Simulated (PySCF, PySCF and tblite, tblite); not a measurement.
# C6H11NO: a path driven as rotation about a bond, and NMR exchange, part 2 of 2

PySCF and tblite. Atoms count from 0.

## 10. Shieldings, end: PBE0/pcSseg-1

The job: settings as JSON, then the geometry in Å.

```
{"job": {"kind": "nmr", "xc": "PBE0", "basis": "pcSseg-1", "pop": false}, "charge": 0, "multiplicity": 1}
C      1.102923    -1.627688     0.440119
C      0.436386    -0.471619     0.377120
C      0.733461     0.614508     1.388962
C      1.339197     1.814740     0.719110
O      0.955440     2.945221     0.832052
N     -0.468991    -0.140244    -0.617974
C     -0.805391    -1.165791    -1.576995
C     -1.542126     0.787106    -0.329422
H      1.857642    -1.783117     1.188708
H      0.935768    -2.448666    -0.229512
H      1.475472     0.230056     2.091650
H     -0.155990     0.905659     1.950804
H      2.207273     1.563408     0.079988
H     -1.422923    -0.729342    -2.360017
H      0.107168    -1.545938    -2.034482
H     -1.351140    -2.004965    -1.126728
H     -2.279157     0.370567     0.370621
H     -1.154102     1.717827     0.076135
H     -2.054953     1.024557    -1.260572
```

Standard output:

```text
coarse grid: 15488 points
cycle   1  E = -364.5250956210  dE =  1.117e+00  |g| = 8.060e-01  |ddm| = 3.799e+00
cycle   2  E = -364.1601042890  dE =  3.650e-01  |g| = 1.590e+00  |ddm| = 1.962e+00
cycle   3  E = -364.6551442241  dE = -4.950e-01  |g| = 1.730e-01  |ddm| = 1.480e+00
cycle   4  E = -364.6619934278  dE = -6.849e-03  |g| = 5.270e-02  |ddm| = 2.057e-01
cycle   5  E = -364.6626193107  dE = -6.259e-04  |g| = 1.240e-02  |ddm| = 5.596e-02
cycle   6  E = -364.6626501278  dE = -3.082e-05  |g| = 5.866e-03  |ddm| = 1.532e-02
cycle   7  E = -364.6626575276  dE = -7.400e-06  |g| = 1.797e-03  |ddm| = 6.281e-03
final grid: 148544 points
cycle   8  E = -364.7201091326  dE = -3.518e-05  |g| = 1.366e-02  |ddm| = 3.577e-02
cycle   9  E = -364.7200223053  dE =  8.683e-05  |g| = 2.508e-02  |ddm| = 2.990e-02
cycle  10  E = -364.7201476970  dE = -1.254e-04  |g| = 3.045e-03  |ddm| = 1.975e-02
cycle  11  E = -364.7201496803  dE = -1.983e-06  |g| = 2.118e-04  |ddm| = 2.273e-03
cycle  12  E = -364.7201496867  dE = -6.450e-09  |g| = 1.517e-04  |ddm| = 3.703e-04
cycle  13  E = -364.7201496912  dE = -4.481e-09  |g| = 4.040e-05  |ddm| = 1.356e-04
cycle  14  E = -364.7201496915  dE = -3.010e-10  |g| = 1.555e-05  |ddm| = 4.845e-05
converged SCF energy = -364.7201496915

GIAO shielding tensors (ppm)
atom      isotropic    diamagn.    paramagn.     s11        s22        s33       span
  0 C       96.758     255.058    -158.300     23.767    111.975    154.534    130.768
  1 C       34.909     256.817    -221.908    -74.200     48.378    130.550    204.751
  2 C      130.662     251.132    -120.470    109.420    132.193    150.372     40.952
  3 C      -22.366     249.884    -272.250   -116.067    -39.673     88.642    204.709
  4 O     -366.895     397.468    -764.363   -986.715   -454.611    340.642   1327.357
  5 N      184.589     329.976    -145.387    117.764    190.675    245.328    127.564
  6 C      144.341     247.000    -102.659    122.868    127.705    182.450     59.581
  7 C      145.560     248.574    -103.014    121.329    131.772    183.580     62.252
  8 H       27.680      32.111      -4.430     25.271     26.392     31.377      6.106
  9 H       27.927      33.163      -5.236     25.068     25.843     32.870      7.802
 10 H       28.812      31.011      -2.199     25.204     28.841     32.390      7.186
 11 H       28.516      31.863      -3.346     26.169     28.164     31.216      5.047
 12 H       21.880      28.882      -7.002     19.038     20.973     25.629      6.591
 13 H       29.227      30.730      -1.503     24.711     27.878     35.093     10.382
 14 H       28.670      31.406      -2.736     24.699     26.619     34.692      9.993
 15 H       29.201      30.532      -1.331     25.967     26.397     35.241      9.274
 16 H       29.234      31.173      -1.939     25.832     25.956     35.912     10.080
 17 H       28.339      32.498      -4.159     22.585     28.704     33.727     11.142
 18 H       29.410      31.505      -2.095     24.896     27.965     35.370     10.474
```

It took 26 s on 1 thread of Arm Neoverse V1, shared host; peak memory 0.92 GiB.

Key values: HOMO -5.93 eV, LUMO -0.71 eV; dipole 2.29 D.

## 11. Single-point energy, minimum 1: PBE0/pcSseg-1

The job: settings as JSON, then the geometry in Å.

```
{"job": {"kind": "sp", "xc": "PBE0", "basis": "pcSseg-1", "pop": false}, "charge": 0, "multiplicity": 1}
C      1.070733    -1.410029     0.496107
C      0.336742    -0.297237     0.418299
C      0.712564     0.892961     1.283248
C      1.901581     1.532752     0.618409
O      1.908158     2.615081     0.105468
N     -0.645388    -0.067375    -0.534001
C     -0.731656    -0.987077    -1.643238
C     -1.945431     0.423550    -0.131903
H      1.897081    -1.478939     1.179821
H      0.873866    -2.284419    -0.094879
H      0.997266     0.550886     2.278241
H     -0.084903     1.628753     1.354955
H      2.798549     0.883922     0.605766
H     -1.337028    -0.525865    -2.423859
H      0.265192    -1.170937    -2.039005
H     -1.192289    -1.946224    -1.370135
H     -2.633624    -0.404828     0.086500
H     -1.877857     1.047012     0.753947
H     -2.369436     1.019144    -0.942432
```

Standard output:

```text
coarse grid: 15488 points
cycle   1  E = -364.5216844617  dE =  1.110e+00  |g| = 8.013e-01  |ddm| = 3.784e+00
cycle   2  E = -364.1598917462  dE =  3.618e-01  |g| = 1.585e+00  |ddm| = 1.995e+00
cycle   3  E = -364.6500450543  dE = -4.902e-01  |g| = 1.758e-01  |ddm| = 1.510e+00
cycle   4  E = -364.6569930720  dE = -6.948e-03  |g| = 5.648e-02  |ddm| = 1.960e-01
cycle   5  E = -364.6576629310  dE = -6.699e-04  |g| = 1.877e-02  |ddm| = 5.761e-02
cycle   6  E = -364.6577418095  dE = -7.888e-05  |g| = 6.981e-03  |ddm| = 2.196e-02
cycle   7  E = -364.6577524350  dE = -1.063e-05  |g| = 1.782e-03  |ddm| = 7.068e-03
cycle   8  E = -364.6577530938  dE = -6.588e-07  |g| = 4.921e-04  |ddm| = 2.044e-03
final grid: 148544 points
cycle   9  E = -364.7151908033  dE = -3.693e-05  |g| = 1.302e-02  |ddm| = 3.516e-02
cycle  10  E = -364.7151195628  dE =  7.124e-05  |g| = 2.334e-02  |ddm| = 2.516e-02
cycle  11  E = -364.7152248581  dE = -1.053e-04  |g| = 3.071e-03  |ddm| = 1.701e-02
cycle  12  E = -364.7152268469  dE = -1.989e-06  |g| = 2.049e-04  |ddm| = 2.319e-03
cycle  13  E = -364.7152268538  dE = -6.857e-09  |g| = 1.332e-04  |ddm| = 3.269e-04
cycle  14  E = -364.7152268572  dE = -3.495e-09  |g| = 3.397e-05  |ddm| = 1.168e-04
cycle  15  E = -364.7152268575  dE = -2.057e-10  |g| = 1.489e-05  |ddm| = 4.422e-05
converged SCF energy = -364.7152268575
```

Run time: 13 s. Hardware: 1 thread of Arm Neoverse V1, shared host; peak memory 0.7 GiB.

This run: HOMO -6.05 eV, LUMO -0.61 eV; dipole 2.86 D.

**Single-point energy, saddle of leg 2: PBE0/pcSseg-1**

The job: settings as JSON, then the geometry in Å.

```
{"job": {"kind": "sp", "xc": "PBE0", "basis": "pcSseg-1", "pop": false}, "charge": 0, "multiplicity": 1}
C      1.069197    -1.432514     0.498450
C      0.342519    -0.314369     0.425762
C      0.723945     0.864626     1.302984
C      1.866530     1.554452     0.607410
O      1.827966     2.654773     0.135960
N     -0.630523    -0.070874    -0.532337
C     -0.725017    -0.992581    -1.639374
C     -1.924256     0.447782    -0.145444
H      1.891646    -1.511045     1.185817
H      0.871428    -2.301167    -0.100498
H      1.062562     0.502865     2.273798
H     -0.087732     1.576083     1.435152
H      2.774414     0.925242     0.529640
H     -1.322569    -0.526426    -2.423005
H      0.270525    -1.189733    -2.032169
H     -1.197917    -1.945289    -1.364817
H     -2.626850    -0.364905     0.086065
H     -1.851410     1.089495     0.726597
H     -2.334457     1.033584    -0.969991
```

Standard output:

```text
coarse grid: 15488 points
cycle   1  E = -364.5217241585  dE =  1.110e+00  |g| = 8.015e-01  |ddm| = 3.783e+00
cycle   2  E = -364.1599077244  dE =  3.618e-01  |g| = 1.585e+00  |ddm| = 1.985e+00
cycle   3  E = -364.6502029539  dE = -4.903e-01  |g| = 1.755e-01  |ddm| = 1.501e+00
cycle   4  E = -364.6571326755  dE = -6.930e-03  |g| = 5.618e-02  |ddm| = 1.963e-01
cycle   5  E = -364.6577972024  dE = -6.645e-04  |g| = 1.846e-02  |ddm| = 5.735e-02
cycle   6  E = -364.6578730930  dE = -7.589e-05  |g| = 6.978e-03  |ddm| = 2.167e-02
cycle   7  E = -364.6578837101  dE = -1.062e-05  |g| = 1.774e-03  |ddm| = 7.044e-03
cycle   8  E = -364.6578843614  dE = -6.513e-07  |g| = 4.899e-04  |ddm| = 2.027e-03
final grid: 148544 points
cycle   9  E = -364.7154973342  dE = -3.743e-05  |g| = 1.298e-02  |ddm| = 3.542e-02
cycle  10  E = -364.7154261910  dE =  7.114e-05  |g| = 2.331e-02  |ddm| = 2.508e-02
cycle  11  E = -364.7155311274  dE = -1.049e-04  |g| = 3.044e-03  |ddm| = 1.694e-02
cycle  12  E = -364.7155330838  dE = -1.956e-06  |g| = 2.020e-04  |ddm| = 2.283e-03
cycle  13  E = -364.7155330907  dE = -6.901e-09  |g| = 1.270e-04  |ddm| = 3.181e-04
cycle  14  E = -364.7155330938  dE = -3.188e-09  |g| = 3.274e-05  |ddm| = 1.109e-04
cycle  15  E = -364.7155330940  dE = -1.901e-10  |g| = 1.388e-05  |ddm| = 4.128e-05
converged SCF energy = -364.7155330940
```

It took 13 s on 1 thread of Arm Neoverse V1, shared host; peak memory 0.7 GiB.

In short: HOMO -6.04 eV, LUMO -0.62 eV; dipole 2.79 D.

## 12. Barriers, rates and exchange

The job: settings as JSON, then the geometry in Å.

```
{"job": {"smiles": "C=C(CC=O)N(C)C", "charge": 0, "mult": 1, "motion": "rotation", "what": "enamine", "atoms": [1, 5], "drives": [{"terms": [["t", [0, 1, 5, 6], 0.25], ["t", [0, 1, 5, 7], 0.25], ["t", [2, 1, 5, 6], 0.25], ["t", [2, 1, 5, 7], 0.25]], "by": 180, "n": 12}], "flip": [1, 5], "study": "path", "level": {"kind": "nmr", "xc": "PBE0", "basis": "pcSseg-1"}, "fields": [80, 100, 270], "first": 3, "seed": 577, "kind": "path"}, "charge": 0, "multiplicity": 1}
C      0.163676    -0.991431     1.660977
C      0.097911    -0.047606     0.719778
C      1.116136     1.075231     0.713523
C      2.302051     0.712153    -0.133994
O      2.746809     1.367507    -1.034116
N     -0.899338     0.049050    -0.238215
C     -0.557661     0.409731    -1.597107
C     -1.990530    -0.893125    -0.166148
H      0.902077    -0.938089     2.440061
H     -0.503611    -1.830824     1.704167
H      1.483279     1.207575     1.733439
H      0.674425     2.011926     0.372110
H      2.751685    -0.260455     0.147004
H     -1.441548     0.826097    -2.083349
H      0.229347     1.156030    -1.624548
H     -0.224197    -0.462068    -2.176653
H     -1.698287    -1.908689    -0.464294
H     -2.377593    -0.919992     0.850908
H     -2.784433    -0.553771    -0.831006
```

Standard output:

```text
stationary points (kcal/mol above the start)
  n  kind          group   xTB      DFT    lowest mode
  0  minimum      C1       0.00     0.00      45.9
  1  saddle       C1       5.92     8.61     -80.2
  2  intermediate C1       2.18     2.44      19.4
  3  saddle       C1       2.18     2.24     -24.4
  4  minimum      C1       0.32    -0.83      39.0

GFN2-xTB energies: T/K, barrier G, reaction G (kcal/mol), k forward, k back (1/s)
 150.00     5.41     0.29   4.11e+04   1.09e+05
 200.00     5.48     0.27   4.26e+06   8.36e+06
 250.00     5.57     0.25   7.08e+07   1.16e+08
 298.15     5.66     0.23   4.41e+08   6.45e+08
 350.00     5.77     0.20   1.82e+09   2.43e+09
 400.00     5.88     0.18   5.05e+09   6.35e+09
 500.00     6.12     0.14   2.12e+10   2.44e+10

PBE0/pcSseg-1 + D3(BJ) energies: T/K, barrier G, reaction G (kcal/mol), k forward, k back (1/s)
 150.00     8.10    -0.86        4.9      0.278
 200.00     8.18    -0.88   4.86e+03        533
 250.00     8.26    -0.90   3.14e+05   5.12e+04
 298.15     8.35    -0.92    4.7e+06   9.93e+05
 350.00     8.46    -0.94   3.81e+07   9.82e+06
 400.00     8.57    -0.96   1.73e+08   5.14e+07
 500.00     8.82    -1.01   1.46e+09    5.3e+08
```

Barriers by level (kcal/mol; entropies in cal/(mol K)). Zero-point and thermal terms come from xTB in every row. ΔG‡ leaves symmetry out; the rate counts one path and all 2 saddles; effective ΔG‡, where given, is the barrier that would give that rate by Eyring's equation alone:

| level | ΔE‡ | with zero-point | ΔH‡ | ΔS‡ | ΔG‡ (298 K) | ΔE of reaction | k at 298 K (1/s) | effective ΔG‡ |
| --- | --- | --- | --- | --- | --- | --- | --- | --- |
| GFN2-xTB | 5.91 | 5.27 | 4.88 | -2.6 | 5.66 | 0.32 | 4.4e+08 | 5.66 |
| PBE0/pcSseg-1 + D3(BJ) | 8.61 | 7.96 | 7.58 | -2.6 | 8.35 | -0.83 | 4.7e+06 | 8.35 |

Sites that the driver pairs across this motion, and where their lines would merge (no couplings; faster rotations or exchange between molecules can average them sooner):

| nucleus | sites: shielding (ppm) | proton frequency (MHz) | spread (Hz) | coalescence (K) | lines at 298 K |
| --- | --- | --- | --- | --- | --- |
| $^{13}$C | C0: 94.5; C0 (end): 96.8 | 270 | 153 | not given | – |
| $^{13}$C | C6: 146.4; C6 (end): 144.3 | 270 | 137 | not given | – |
| $^{13}$C | C2: 128.9; C2 (end): 130.7 | 270 | 123 | not given | – |
| $^{1}$H | H10: 28.49; H10 (end): 28.81 | 270 | 87 | not given | – |
| $^{13}$C | C1: 36.0; C1 (end): 34.9 | 270 | 74 | not given | – |
| $^{1}$H | H9: 27.72; H9 (end): 27.93 | 270 | 55 | not given | – |
| $^{1}$H | H8: 27.51; H8 (end): 27.68 | 270 | 46 | not given | – |
| $^{1}$H | H11: 28.64; H11 (end): 28.52 | 270 | 33 | not given | – |

A dash: the driver gave no coalescence for this row (it judged the minor form too scarce).

Rows that set an atom against itself at the end compare its shielding in the two forms.

## 13. Summary of results

What follows sums up all 2 parts.

| quantity | value |
| --- | --- |
| barrier (PBE0/pcSseg-1 + D3(BJ)) | ΔE‡ 8.6, ΔG‡(298 K) 8.3 kcal/mol |
| barrier (GFN2-xTB) | ΔE‡ 5.9 kcal/mol |
| rate at 298 K | 4.7e+06 s⁻¹ |
| end of the path | -0.8 kcal/mol from the start |

**Reading.** The barrier is 8.6 kcal/mol at the DFT level (xTB: 5.9); with thermal terms and the count of paths the DFT value gives a rate of 4.7e+06 s⁻¹ at 298 K. An error of 1.4 kcal/mol changes that rate tenfold.
